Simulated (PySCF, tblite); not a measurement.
# C6H9Al: Lewis adducts, part 2 of 4

tblite 0.8.0 and PySCF 2.14.0. Atoms count from 0. The steps go on from the part before.

## (11) Single point (C₆H₉Al): wB97X-D3(BJ)/ma-def2-SVP

Geometry: PBE0-D3(BJ)/ma-def2-SVP.

The job: settings as JSON, then the geometry in Å.

```
{"job": {"kind": "sp", "xc": "wB97X", "basis": "ma-def2-SVP", "d3": "d3bj", "grid": 2}, "charge": 0, "multiplicity": 1}
C     -2.442100     1.514634    -0.290451
C     -1.851205     0.321210    -0.478723
Al    -0.001609     0.001160     0.053072
C      1.042795     1.437111     0.861242
C      2.319326     1.250153     1.241490
C      0.804995    -1.753723    -0.223335
C      0.120420    -2.762298    -0.791677
H     -1.914999     2.360890     0.168650
H     -3.481230     1.718093    -0.581145
H     -2.476910    -0.452437    -0.947903
H      0.634665     2.443501     1.036456
H      2.927682     2.041687     1.698738
H      2.830791     0.287228     1.115189
H      1.840152    -1.984306     0.068922
H     -0.919646    -2.647619    -1.123176
H      0.553406    -3.757331    -0.959379
```

The log of the run:

```text
coarse grid: 13720 points
cycle   1  E = -476.2199665428  dE =  5.279e-01  |g| = 3.313e-01  |ddm| = 4.760e+00
cycle   2  E = -476.2471191004  dE = -2.715e-02  |g| = 2.097e-01  |ddm| = 8.904e-01
cycle   3  E = -476.2582967548  dE = -1.118e-02  |g| = 5.479e-02  |ddm| = 3.010e-01
cycle   4  E = -476.2592128885  dE = -9.161e-04  |g| = 2.111e-02  |ddm| = 1.224e-01
cycle   5  E = -476.2593403574  dE = -1.275e-04  |g| = 2.068e-03  |ddm| = 5.009e-02
cycle   6  E = -476.2593436600  dE = -3.303e-06  |g| = 4.744e-04  |ddm| = 1.405e-02
final grid: 127488 points
cycle   7  E = -476.3239827789  dE = -1.056e-05  |g| = 1.950e-03  |ddm| = 2.533e-02
cycle   8  E = -476.3239834870  dE = -7.081e-07  |g| = 1.253e-03  |ddm| = 6.169e-03
cycle   9  E = -476.3239839018  dE = -4.148e-07  |g| = 6.912e-05  |ddm| = 1.598e-03
cycle  10  E = -476.3239839046  dE = -2.811e-09  |g| = 3.784e-05  |ddm| = 4.304e-04
converged SCF energy = -476.3239839046
```

Wall time 7.4 s (1 thread of Intel Xeon Platinum 8488C, shared host); peak memory 0.92 GiB.

## (12) Optimising the geometry with GFN2-xTB

This step treats C₆H₁₀Al−, `C=[CH][AlH-]([CH]=C)[CH]=C`.

The job: settings as JSON, then the geometry in Å.

```
{"job": {"kind": "relax", "xc": "GFN2-xTB", "basis": "xTB"}, "charge": -1, "multiplicity": 1}
C     -2.425900     1.508500    -0.295700
C     -1.861900     0.329900    -0.501700
Al     0.015800    -0.006500     0.056300
C      1.040300     1.451700     0.840600
C      2.316100     1.246300     1.252800
C      0.794000    -1.755400    -0.232100
C      0.120800    -2.756500    -0.802700
H     -1.903600     2.369900     0.173700
H     -3.472200     1.711300    -0.582400
H     -2.486300    -0.455100    -0.942600
H      0.627700     2.439500     1.029600
H      2.919200     2.035000     1.698600
H      2.819600     0.289600     1.131800
H      1.847600    -1.986200     0.060000
H     -0.927100    -2.630700    -1.122700
H      0.547000    -3.755400    -0.938400
H     -0.648400    -0.511100     1.431600
```

The log of the run:

```text
step      E/eV     max force
  0    -517.89481    2.488
  1    -518.11133    1.984
  2    -518.39664    1.241
  3    -518.58566    1.361
  4    -518.68123    1.134
  5    -518.74778    0.661
  6    -518.78486    0.682
  7    -518.81813    0.367
  8    -518.83899    0.435
  9    -518.84930    0.367
 10    -518.85618    0.246
 11    -518.86186    0.165
 12    -518.86520    0.143
 13    -518.86765    0.146
 14    -518.87044    0.162
 15    -518.87435    0.157
 16    -518.88030    0.200
 17    -518.88882    0.270
 18    -518.90067    0.263
 19    -518.91553    0.208
 20    -518.92682    0.187
 21    -518.93358    0.218
 22    -518.94178    0.206
 23    -518.94859    0.162
 24    -518.95298    0.169
 25    -518.95668    0.155
 26    -518.96013    0.143
 27    -518.96467    0.144
 28    -518.96691    0.094
 29    -518.96814    0.077
 30    -518.96884    0.071
 31    -518.96968    0.085
 32    -518.97063    0.129
 33    -518.97142    0.087
 34    -518.97192    0.057
 35    -518.97214    0.034
 36    -518.97227    0.025
 37    -518.97237    0.023
 38    -518.97247    0.026
 39    -518.97260    0.032
 40    -518.97280    0.039
 41    -518.97305    0.037
 42    -518.97326    0.037
 43    -518.97339    0.027
 44    -518.97348    0.021
 45    -518.97356    0.023
 46    -518.97364    0.021
 47    -518.97370    0.020
 48    -518.97377    0.025
 49    -518.97387    0.027
 50    -518.97398    0.023
 51    -518.97407    0.018
 52    -518.97412    0.019
 53    -518.97415    0.021
 54    -518.97420    0.020
 55    -518.97425    0.016
 56    -518.97431    0.016
 57    -518.97434    0.017
 58    -518.97436    0.014
 59    -518.97438    0.010
 60    -518.97439    0.005
 61    -518.96674    0.454
 62    -518.97179    0.242
 63    -518.97411    0.174
 64    -518.97487    0.123
 65    -518.97517    0.047
 66    -518.97524    0.021
 67    -518.97527    0.015
 68    -518.97528    0.010
```

Along the way: (not every step is listed)

```csv
step,energy from step 0 (eV),largest force (eV/Å)
0,0.0000,2.4880
1,-0.2165,1.9836
2,-0.5018,1.2405
3,-0.6908,1.3611
4,-0.7864,1.1336
5,-0.8530,0.6606
6,-0.8900,0.6824
7,-0.9233,0.3667
8,-0.9442,0.4348
13,-0.9728,0.1455
18,-1.0059,0.2631
23,-1.0538,0.1621
28,-1.0721,0.0945
33,-1.0766,0.0871
38,-1.0777,0.0258
43,-1.0786,0.0272
48,-1.0790,0.0250
53,-1.0793,0.0212
58,-1.0796,0.0140
63,-1.0793,0.1737
64,-1.0801,0.1230
65,-1.0804,0.0468
66,-1.0804,0.0213
67,-1.0805,0.0146
68,-1.0805,0.0100
```

Close pairs (by a distance rule), those that changed most:

| bond | before (Å) | after (Å) | change (Å) |
| --- | --- | --- | --- |
| Al2–C5 | 1.936 | 2.038 | +0.102 |
| Al2–C3 | 1.947 | 2.040 | +0.093 |
| C1–Al2 | 1.988 | 2.039 | +0.052 |
| C0–H7 | 1.111 | 1.083 | -0.029 |
| C3–C4 | 1.356 | 1.330 | -0.026 |
| C6–H14 | 1.103 | 1.083 | -0.020 |
| C5–H13 | 1.117 | 1.101 | -0.016 |
| C3–H10 | 1.087 | 1.101 | +0.014 |

The end geometry stands in the next job.

## (13) Infrared spectrum with GFN2-xTB

The job: settings as JSON, then the geometry in Å.

```
{"job": {"kind": "ir", "xc": "GFN2-xTB", "basis": "xTB"}, "charge": -1, "multiplicity": 1}
C     -2.448909     1.539005    -0.354159
C     -1.830317     0.364727    -0.445269
Al    -0.244075    -0.204385     0.702711
C      1.054050     1.358822     0.885286
C      2.349684     1.274508     1.175267
C      0.700392    -1.802614    -0.138283
C      0.152948    -2.732781    -0.916324
H     -2.102052     2.301502     0.331888
H     -3.326012     1.829917    -0.938138
H     -2.285952    -0.318626    -1.177612
H      0.691258     2.393534     0.786746
H      3.016152     2.130977     1.306541
H      2.834289     0.314661     1.301390
H      1.760759    -1.989866     0.091132
H     -0.885277    -2.672743    -1.217326
H      0.679550    -3.607126    -1.308396
H     -0.764738    -0.621946     2.170752
```

The log of the run:

```text
mode    cm-1     km/mol
  1     -48.8      0.25
  2     -38.9      0.14
  3     -36.8      0.13
  4      74.4      0.64
  5      78.2      0.71
  6     115.0      0.38
  7     125.3      0.26
  8     201.8      0.51
  9     213.8      1.54
 10     264.6      8.58
 11     277.9     10.38
 12     381.2     28.89
 13     487.7     84.26
 14     510.6     11.44
 15     515.4      7.71
 16     631.7    566.86
 17     634.8    577.58
 18     892.5      7.13
 19     892.8      3.36
 20     893.9     29.93
 21     980.0      4.43
 22     981.0     19.54
 23     982.1     26.76
 24    1063.9      0.35
 25    1065.0      0.70
 26    1066.5      5.89
 27    1283.8      2.20
 28    1286.4     12.39
 29    1286.8     14.08
 30    1433.4    135.54
 31    1439.6     12.70
 32    1440.8     10.78
 33    1447.8    427.03
 34    1628.8     26.27
 35    1629.2     41.28
 36    1629.4     36.15
 37    2818.9     19.14
 38    2824.2    273.39
 39    2827.5    241.13
 40    2882.6    407.95
 41    2884.5    415.61
 42    2887.8     87.06
 43    3023.5     40.91
 44    3025.8     94.22
 45    3026.6    137.77
ZPE 323.962  H(298)-E 358.144  G(298)-E 226.886 kJ/mol  S 440.24 J/(mol K)
```

Which atoms move in the most intense modes:

```
cm⁻¹  km/mol               atoms
 632   566.9  H16 50 %, Al2 31 %
 635   577.6  H16 50 %, Al2 32 %
1448   427.0            H16 72 %
2824   273.4  H10 48 %, H13 38 %
2828   241.1             H9 76 %
2883   407.9            H15 74 %
2884   415.6   H11 45 %, H8 41 %
3027   137.8  H14 59 %, H12 34 %
```

## (14) Geometry optimisation at PBE0-D3(BJ)/ma-def2-SVP

This step treats C6H10Al−, `C=[CH][AlH-]([CH]=C)[CH]=C`.

The job, as its differences from that of step 13:

```diff
@@ -1,2 +1,2 @@
-{"job": {"kind": "ir", "xc": "GFN2-xTB", "basis": "xTB"}, "charge": -1, "multiplicity": 1}
+{"job": {"xc": "PBE0", "basis": "ma-def2-SVP", "d3": "d3bj", "grid": 1, "kind": "geom"}, "charge": -1, "multiplicity": 1}
 C     -2.448909     1.539005    -0.354159
```

The log of the run:

```text
step   0  E = -476.41193974  max force = 0.017080
step   1  E = -476.41422895  max force = 0.002661
step   2  E = -476.41432010  max force = 0.002134
step   3  E = -476.41451564  max force = 0.001729
step   4  E = -476.41479908  max force = 0.001512
step   5  E = -476.41583434  max force = 0.003950
step   6  E = -476.41657852  max force = 0.004439
step   7  E = -476.41721536  max force = 0.002009
step   8  E = -476.41749916  max force = 0.001386
step   9  E = -476.41755474  max force = 0.000686
step  10  E = -476.41758610  max force = 0.000420
step  11  E = -476.41760172  max force = 0.000377
step  12  E = -476.41760213  max force = 0.000157
optimisation converged
```

Wall time 2.3 min (1 thread of Intel Xeon Platinum 8488C, shared host); peak memory 0.74 GiB.

Along the way:

```
step  energy from step 0 (eV)  largest force component (eV/Å)
   0                   0.0000                          0.8783
   1                  -0.0623                          0.1368
   2                  -0.0648                          0.1097
   3                  -0.0701                          0.0889
   4                  -0.0778                          0.0778
   5                  -0.1060                          0.2031
   6                  -0.1262                          0.2283
   7                  -0.1436                          0.1033
   8                  -0.1513                          0.0713
   9                  -0.1528                          0.0353
  10                  -0.1536                          0.0216
  11                  -0.1541                          0.0194
  12                  -0.1541                          0.0081
```

Distances of close pairs at the start and the end, largest changes first:

```csv
bond,before (Å),after (Å),change (Å)
Al2–H16,1.613,1.648,+0.036
Al2–C3,2.040,2.020,-0.020
C1–Al2,2.039,2.021,-0.018
Al2–C5,2.038,2.020,-0.018
C4–H12,1.083,1.100,+0.017
C6–H14,1.083,1.100,+0.017
C0–H7,1.083,1.100,+0.017
C0–C1,1.330,1.345,+0.015
```

The next job starts from the end point, and lists it.

```csv
at the end point,value
point group (found at 0.08 Å tolerance),C3
"rotational constants (GHz, main isotopes)","1.829, 1.822, 1.171"
```

## (15) Single point (C6H10Al−): wB97X-D3(BJ)/ma-def2-SVP

Geometry: PBE0-D3(BJ)/ma-def2-SVP.

The job: settings as JSON, then the geometry in Å.

```
{"job": {"kind": "sp", "xc": "wB97X", "basis": "ma-def2-SVP", "d3": "d3bj", "grid": 2}, "charge": -1, "multiplicity": 1}
C     -2.079510     1.127290    -0.905353
C     -1.963228     0.024905    -0.143179
Al    -0.428205    -0.379790     1.106930
C      0.661873     1.301662     1.359464
C      1.871868     1.543357     0.823677
C      0.743362    -1.800541     0.276760
C      0.687015    -2.218191    -1.000605
H     -1.311403     1.914086    -0.888281
H     -2.927200     1.315422    -1.585388
H     -2.798072    -0.692770    -0.251161
H      0.264258     2.130509     1.975103
H      2.432047     2.481271     0.975033
H      2.373217     0.798232     0.189165
H      1.517077    -2.304736     0.885863
H     -0.038852    -1.791405    -1.707802
H      1.347986    -2.994838    -1.420441
H     -1.004799    -0.901067     2.560323
```

The log of the run:

```text
coarse grid: 14344 points
cycle   1  E = -476.8396367050  dE =  2.761e-01  |g| = 4.381e-01  |ddm| = 4.669e+00
cycle   2  E = -476.8782118514  dE = -3.858e-02  |g| = 3.499e-01  |ddm| = 1.885e+00
cycle   3  E = -476.9106839895  dE = -3.247e-02  |g| = 5.499e-02  |ddm| = 6.088e-01
cycle   4  E = -476.9116479728  dE = -9.640e-04  |g| = 2.847e-02  |ddm| = 2.094e-01
cycle   5  E = -476.9118848339  dE = -2.369e-04  |g| = 3.375e-03  |ddm| = 7.570e-02
cycle   6  E = -476.9118938681  dE = -9.034e-06  |g| = 1.470e-03  |ddm| = 1.798e-02
final grid: 132864 points
cycle   7  E = -476.9770617406  dE = -1.166e-05  |g| = 2.114e-03  |ddm| = 3.207e-02
cycle   8  E = -476.9770625940  dE = -8.535e-07  |g| = 1.549e-03  |ddm| = 7.665e-03
cycle   9  E = -476.9770632116  dE = -6.176e-07  |g| = 1.772e-04  |ddm| = 2.044e-03
cycle  10  E = -476.9770632294  dE = -1.783e-08  |g| = 1.599e-04  |ddm| = 7.237e-04
cycle  11  E = -476.9770632373  dE = -7.878e-09  |g| = 2.518e-05  |ddm| = 4.080e-04
converged SCF energy = -476.9770632373
```

Wall time 9.3 s (1 thread of Intel Xeon Platinum 8488C, shared host); peak memory 0.94 GiB.

## (16) Relaxing the molecule with GFN2-xTB

This step treats C6H9AlF−, `C=[CH][Al-]([F])([CH]=C)[CH]=C`.

The job: settings as JSON, then the geometry in Å.

```
{"job": {"kind": "relax", "xc": "GFN2-xTB", "basis": "xTB"}, "charge": -1, "multiplicity": 1}
C     -2.425900     1.508500    -0.295700
C     -1.861900     0.329900    -0.501700
Al     0.015800    -0.006500     0.056300
C      1.040300     1.451700     0.840600
C      2.316100     1.246300     1.252800
C      0.794000    -1.755400    -0.232100
C      0.120800    -2.756500    -0.802700
H     -1.903600     2.369900     0.173700
H     -3.472200     1.711300    -0.582400
H     -2.486300    -0.455100    -0.942600
H      0.627700     2.439500     1.029600
H      2.919200     2.035000     1.698600
H      2.819600     0.289600     1.131800
H      1.847600    -1.986200     0.060000
H     -0.927100    -2.630700    -1.122700
H      0.547000    -3.755400    -0.938400
F      0.565200     0.626200    -1.614300
```

The log of the run:

```text
step      E/eV     max force
  0    -635.42620    3.853
  1    -635.75386    3.155
  2    -636.11257    1.947
  3    -636.21231    1.412
  4    -636.33587    0.945
  5    -636.37947    0.712
  6    -636.41017    0.471
  7    -636.42670    0.312
  8    -636.44142    0.400
  9    -636.45579    0.371
 10    -636.46307    0.187
 11    -636.46658    0.162
 12    -636.46946    0.147
 13    -636.47359    0.184
 14    -636.47934    0.199
 15    -636.48658    0.250
 16    -636.49573    0.323
 17    -636.50807    0.366
 18    -636.52828    0.356
 19    -636.54932    0.291
 20    -636.55889    0.312
 21    -636.56578    0.178
 22    -636.57148    0.114
 23    -636.57359    0.134
 24    -636.57570    0.114
 25    -636.57762    0.098
 26    -636.57943    0.080
 27    -636.58067    0.073
 28    -636.58145    0.068
 29    -636.58207    0.068
 30    -636.58284    0.085
 31    -636.58359    0.087
 32    -636.58426    0.069
 33    -636.58473    0.051
 34    -636.58501    0.037
 35    -636.58515    0.025
 36    -636.58523    0.019
 37    -636.58528    0.025
 38    -636.58533    0.028
 39    -636.58541    0.025
 40    -636.58552    0.032
 41    -636.58563    0.026
 42    -636.58571    0.024
 43    -636.58577    0.023
 44    -636.58585    0.023
 45    -636.58596    0.032
 46    -636.58608    0.031
 47    -636.58618    0.028
 48    -636.58626    0.021
 49    -636.58630    0.015
 50    -636.58633    0.014
 51    -636.58636    0.012
 52    -636.58639    0.016
 53    -636.58643    0.019
 54    -636.58647    0.017
 55    -636.58651    0.013
 56    -636.58652    0.009
```

The steps of the relaxation: (not every step is listed)

```
step  energy from step 0 (eV)  largest force (eV/Å)
   0                   0.0000                3.8525
   1                  -0.3277                3.1555
   2                  -0.6864                1.9468
   3                  -0.7861                1.4123
   4                  -0.9097                0.9453
   5                  -0.9533                0.7116
   6                  -0.9840                0.4715
   7                  -1.0005                0.3116
   8                  -1.0152                0.3999
  12                  -1.0433                0.1470
  16                  -1.0695                0.3234
  20                  -1.1327                0.3123
  24                  -1.1495                0.1136
  28                  -1.1553                0.0684
  32                  -1.1581                0.0693
  36                  -1.1590                0.0188
  40                  -1.1593                0.0318
  44                  -1.1597                0.0231
  48                  -1.1601                0.0210
  51                  -1.1602                0.0117
  52                  -1.1602                0.0163
  53                  -1.1602                0.0188
  54                  -1.1603                0.0171
  55                  -1.1603                0.0131
  56                  -1.1603                0.0091
```

Distances of close pairs at the start and the end, largest changes first:

| bond | before (Å) | after (Å) | change (Å) |
| --- | --- | --- | --- |
| Al2–F16 | 1.869 | 1.700 | -0.169 |
| Al2–C5 | 1.936 | 2.039 | +0.103 |
| Al2–C3 | 1.947 | 2.039 | +0.092 |
| C1–Al2 | 1.988 | 2.039 | +0.051 |
| C0–H7 | 1.111 | 1.082 | -0.029 |
| C3–C4 | 1.356 | 1.329 | -0.028 |
| C6–H14 | 1.103 | 1.082 | -0.021 |
| C5–H13 | 1.117 | 1.099 | -0.019 |

The next job starts from the end point, and lists it.

## (17) Infrared spectrum with GFN2-xTB

The job: settings as JSON, then the geometry in Å.

```
{"job": {"kind": "ir", "xc": "GFN2-xTB", "basis": "xTB"}, "charge": -1, "multiplicity": 1}
C     -2.480092     1.508316    -0.223165
C     -1.802273     0.406964    -0.528374
Al     0.226105     0.221237    -0.613311
C      1.107110     1.412272     0.787161
C      2.306661     1.236583     1.330912
C      0.770250    -1.724128    -0.337364
C      0.091654    -2.796139    -0.732343
H     -1.970426     2.428276     0.031977
H     -3.569801     1.581418    -0.205683
H     -2.437875    -0.456291    -0.768786
H      0.586337     2.313587     1.138251
H      2.760617     1.907984     2.063272
H      2.922697     0.386734     1.067762
H      1.713933    -1.957070     0.174661
H     -0.855682    -2.702040    -1.247292
H      0.416433    -3.827501    -0.576555
F      0.750877     0.721812    -2.150317
```

The log of the run:

```text
mode    cm-1     km/mol
  1     -34.6      0.02
  2     -27.3      0.01
  3     -24.5      0.00
  4      74.9      0.41
  5      75.2      0.40
  6     114.7      0.01
  7     132.4      2.30
  8     132.8      2.44
  9     134.3      0.07
 10     260.7     26.08
 11     261.6     26.72
 12     341.5     16.44
 13     341.8     15.75
 14     397.1     24.10
 15     445.0     17.39
 16     567.0    197.87
 17     567.1    197.88
 18     669.7    188.49
 19     894.0      3.44
 20     894.3      3.85
 21     895.5     35.38
 22     983.4      0.93
 23     984.6     18.53
 24     985.2     17.56
 25    1064.6      0.38
 26    1064.9      0.35
 27    1067.3     11.01
 28    1284.4      0.17
 29    1286.4     10.94
 30    1286.6     10.82
 31    1437.8      0.15
 32    1440.5     10.38
 33    1440.7     10.25
 34    1636.7      3.89
 35    1637.9     41.22
 36    1638.2     41.15
 37    2841.5      1.43
 38    2846.8    253.73
 39    2847.2    250.90
 40    2895.3    403.96
 41    2896.2    406.09
 42    2899.8     68.30
 43    3029.1     30.62
 44    3031.1    113.55
 45    3032.1    127.66
ZPE 316.079  H(298)-E 352.544  G(298)-E 217.406 kJ/mol  S 453.26 J/(mol K)
```

Which atoms move in the most intense modes:

```csv
cm⁻¹,km/mol,atoms
567,197.9,"Al2 52 %, C5 19 %, C1 11 %"
567,197.9,"Al2 53 %, C3 19 %, C1 10 %"
670,188.5,"Al2 50 %, F16 45 %"
2847,253.7,"H13 44 %, H9 40 %"
2847,250.9,"H10 59 %, H9 14 %, H13 11 %"
2895,404.0,"H15 64 %, H11 15 %"
2896,406.1,"H8 41 %, H11 41 %"
3032,127.7,"H12 77 %, H7 15 %"
```

## (18) Optimising the geometry at PBE0-D3(BJ)/ma-def2-SVP

This step treats C₆H₉AlF−, `C=[CH][Al-]([F])([CH]=C)[CH]=C`.

The job, as its differences from that of step 17:

```diff
@@ -1,2 +1,2 @@
-{"job": {"kind": "ir", "xc": "GFN2-xTB", "basis": "xTB"}, "charge": -1, "multiplicity": 1}
+{"job": {"xc": "PBE0", "basis": "ma-def2-SVP", "d3": "d3bj", "grid": 1, "kind": "geom"}, "charge": -1, "multiplicity": 1}
 C     -2.480092     1.508316    -0.223165
```

The log of the run:

```text
step   0  E = -575.58799889  max force = 0.020685
step   1  E = -575.59097912  max force = 0.004698
step   2  E = -575.59096446  max force = 0.002438
step   3  E = -575.59137206  max force = 0.000595
step   4  E = -575.59159910  max force = 0.000855
step   5  E = -575.59198911  max force = 0.000695
step   6  E = -575.59262890  max force = 0.001016
step   7  E = -575.59354739  max force = 0.001468
step   8  E = -575.59367976  max force = 0.000488
step   9  E = -575.59383869  max force = 0.000897
step  10  E = -575.59441073  max force = 0.005378
step  11  E = -575.59465494  max force = 0.004049
step  12  E = -575.59499138  max force = 0.000939
step  13  E = -575.59509382  max force = 0.002017
step  14  E = -575.59514443  max force = 0.001907
step  15  E = -575.59516655  max force = 0.000716
step  16  E = -575.59517308  max force = 0.000259
optimisation converged
```

It took 3.7 min on 1 thread of Intel Xeon Platinum 8488C, shared host; peak memory 0.83 GiB.

Relaxation path:

| step | energy from step 0 (eV) | largest force component (eV/Å) |
| --- | --- | --- |
| 0 | 0.0000 | 1.0637 |
| 1 | -0.0811 | 0.2416 |
| 2 | -0.0807 | 0.1254 |
| 3 | -0.0918 | 0.0306 |
| 4 | -0.0980 | 0.0440 |
| 5 | -0.1086 | 0.0357 |
| 6 | -0.1260 | 0.0522 |
| 7 | -0.1510 | 0.0755 |
| 8 | -0.1546 | 0.0251 |
| 9 | -0.1589 | 0.0461 |
| 10 | -0.1745 | 0.2765 |
| 11 | -0.1811 | 0.2082 |
| 12 | -0.1903 | 0.0483 |
| 13 | -0.1931 | 0.1037 |
| 14 | -0.1944 | 0.0981 |
| 15 | -0.1950 | 0.0368 |
| 16 | -0.1952 | 0.0133 |

Distances of close pairs at the start and the end, largest changes first:

| bond | before (Å) | after (Å) | change (Å) |
| --- | --- | --- | --- |
| Al2–F16 | 1.700 | 1.744 | +0.045 |
| C1–Al2 | 2.039 | 2.010 | -0.028 |
| Al2–C3 | 2.039 | 2.010 | -0.028 |
| Al2–C5 | 2.039 | 2.011 | -0.028 |
| C4–H12 | 1.082 | 1.100 | +0.018 |
| C0–H7 | 1.082 | 1.100 | +0.018 |
| C6–H14 | 1.082 | 1.100 | +0.017 |
| C0–C1 | 1.329 | 1.345 | +0.016 |

The final coordinates are the input of the step that follows.

```csv
at the end point,value
point group (found at 0.08 Å tolerance),C3
"rotational constants (GHz, main isotopes)","1.325, 1.324, 1.174"
```

(Continued in part 3 of 4.)
